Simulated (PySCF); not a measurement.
# CH3BiF2 (SMILES [CH3][Bi]([F])[F]): levels of theory compared

We compute a comparison of 3 runs (HF/ANO-RCC-MB, HF/ANO-RCC-VDZ, HF/ANO-RCC-VDZP) of CH3BiF2. Input form: a Python script.

Program for the calculation: PySCF 2.14.0.

**1. The molecule**

The species is CH3BiF2 (7 atoms), meant as a singlet with charge 0. SMILES: `[CH3][Bi]([F])[F]`. Geometry: relaxed at PBE0-D4/def2-TZVP.

Bond lengths: C1–Bi2 2.220 Å, Bi2–F3 2.010 Å, Bi2–F4 2.010 Å, C1–H5 1.091 Å, C1–H6 1.090 Å, C1–H7 1.091 Å. Angles: C1–Bi2–F3 92.2°, C1–Bi2–F4 92.2°, F3–Bi2–F4 96.0°, Bi2–C1–H5 110.1°, Bi2–C1–H6 106.2°, Bi2–C1–H7 110.0°, H5–C1–H6 110.2°, H5–C1–H7 110.2°, H6–C1–H7 110.2°.

**2. The response to a field at HF/ANO-RCC-MB (sfX2C) (run 1)**

The input, input.py:

```python
# [CH3][Bi]([F])[F]
import numpy
from pyscf import gto, scf
from pyscf.prop.polarizability import rhf

system = gto.Mole()
system.atom = '''
C     -0.294000     0.794300    -0.310500
Bi     0.912200    -1.066800    -0.418300
F      1.581600    -0.834000     1.462500
F     -0.668400    -2.212200     0.060800
H     -0.972400     0.850500    -1.163000
H     -0.861600     0.736000     0.617900
H      0.363900     1.664200    -0.295000
'''
system.max_memory = 1860
system.charge = 0
system.verbose = 3
system.basis = 'ano-rcc-mb'
system.build()

calc0 = scf.RHF(system)
calc0 = calc0.sfx2c1e()
calc0.conv_tol = 1e-10
calc0.kernel()
if not calc0.converged:
    calc0 = calc0.newton().run(calc0.mo_coeff, calc0.mo_occ)

e_final = calc0.e_tot
print(f'total energy: {e_final:.8f} hartree')
pol = rhf.Polarizability(calc0)
alpha = pol.polarizability()
print('isotropic polarizability %.4f bohr^3' % (numpy.trace(alpha) / 3))
alpha_w = pol.polarizability_with_freq(freq=0.0774)
beta = pol.hyper_polarizability()
```

Started as:

```sh
OMP_NUM_THREADS=1 python input.py
```

What it wrote:

```text
converged SCF energy = -21772.5648980222
total energy: -21772.56489802 hartree
isotropic polarizability 33.8423 bohr^3
```

It took 61 s on 1 thread of Arm Neoverse V1, shared host; peak memory 0.2 GiB.

**3. The polarisability at HF/ANO-RCC-VDZ (sfX2C) (run 2)**

The input, run.py:

```python
# [CH3][Bi]([F])[F]
import numpy
from pyscf import gto, scf
from pyscf.prop.polarizability import rhf

mol = gto.M(
    atom='''
C     -0.294000     0.794300    -0.310500
Bi     0.912200    -1.066800    -0.418300
F      1.581600    -0.834000     1.462500
F     -0.668400    -2.212200     0.060800
H     -0.972400     0.850500    -1.163000
H     -0.861600     0.736000     0.617900
H      0.363900     1.664200    -0.295000
''',
    basis='ano-rcc-vdz',
    spin=0,
    verbose=3,
    max_memory=1860,
    charge=0,
)

calc0 = scf.RHF(mol)
calc0 = calc0.sfx2c1e()
calc0.conv_tol = 1e-10
calc0.kernel()
if not calc0.converged:
    calc0 = calc0.newton().run(calc0.mo_coeff, calc0.mo_occ)

e_tot = calc0.e_tot
print(f'total energy: {e_tot:.8f} hartree')
pol = rhf.Polarizability(calc0)
alpha = pol.polarizability()
print('isotropic polarizability %.4f bohr^3' % (numpy.trace(alpha) / 3))
alpha_w = pol.polarizability_with_freq(freq=0.0774)
beta = pol.hyper_polarizability()
```

Started as:

```sh
OMP_NUM_THREADS=1 python run.py
```

What it wrote:

```text
converged SCF energy = -21772.7134877129
total energy: -21772.71348771 hartree
isotropic polarizability 43.7492 bohr^3
```

It took 2.2 min on 1 thread of Arm Neoverse V1, shared host; peak memory 0.22 GiB.

**4. The response to a field at HF/ANO-RCC-VDZP (sfX2C) (run 3)**

The input, mol.xyz:

```xyz
7
CH3BiF2
C     -0.294000     0.794300    -0.310500
Bi     0.912200    -1.066800    -0.418300
F      1.581600    -0.834000     1.462500
F     -0.668400    -2.212200     0.060800
H     -0.972400     0.850500    -1.163000
H     -0.861600     0.736000     0.617900
H      0.363900     1.664200    -0.295000
```

The input, input.py:

```python
import numpy
from pyscf import gto, scf
from pyscf.prop.polarizability import rhf

system = gto.Mole()
system.atom = 'mol.xyz'
system.max_memory = 1860
system.spin = 0
system.basis = 'ano-rcc-vdzp'
system.verbose = 3
system.build()

calc0 = scf.RHF(system)
calc0 = calc0.x2c()
calc0.conv_tol = 1e-10
calc0.kernel()
if not calc0.converged:
    calc0 = calc0.newton().run(calc0.mo_coeff, calc0.mo_occ)

e_tot = calc0.e_tot
print('Final energy', e_tot)
pol = rhf.Polarizability(calc0)
alpha = pol.polarizability()
print('isotropic polarizability %.4f bohr^3' % (numpy.trace(alpha) / 3))
alpha_w = pol.polarizability_with_freq(freq=0.0774)
beta = pol.hyper_polarizability()
```

Started as:

```sh
OMP_NUM_THREADS=1 python input.py
```

What it wrote:

```text
converged SCF energy = -21772.7858783121
Final energy -21772.785878312134
isotropic polarizability 46.6797 bohr^3
```

Wall time 11 min (1 thread of Arm Neoverse V1, shared host); peak memory 0.48 GiB.

**5. All runs side by side**

| run | level | energy (Eh) | dipole moment (D) | HOMO energy (eV) | LUMO energy (eV) | wall time |
| --- | --- | --- | --- | --- | --- | --- |
| 1 | HF/ANO-RCC-MB (sfX2C) | -21772.564898 | 4.36 | -10.98 | 2.63 | 61 s |
| 2 | HF/ANO-RCC-VDZ (sfX2C) | -21772.713488 | 6.29 | -11.07 | 1.34 | 2.2 min |
| 3 | HF/ANO-RCC-VDZP (sfX2C) | -21772.785878 | 5.63 | -10.76 | 1.59 | 11 min |

**6. What came out**

```
                                   quantity            value
                        run 3: total energy  -21772.78588 Eh
                       run 3: dipole moment           5.63 D
                         run 3: HOMO energy        -10.76 eV
                         run 3: LUMO energy          1.59 eV
                       run 3: HOMO–LUMO gap         12.35 eV
          run 3: mean static polarisability       46.7 bohr³
run 3: mean polarisability at ω = 0.0774 Eh       48.4 bohr³
```

**Reading.** The dipole moment (its size) runs from 4.36 D (HF/ANO-RCC-MB) to 6.29 D (HF/ANO-RCC-VDZ). The HOMO–LUMO gap runs from 12.35 eV (HF/ANO-RCC-VDZP) to 13.62 eV (HF/ANO-RCC-MB). In run 1 the basis is minimal, so the values are rough. All runs together took 15 min, the longest 11 min.
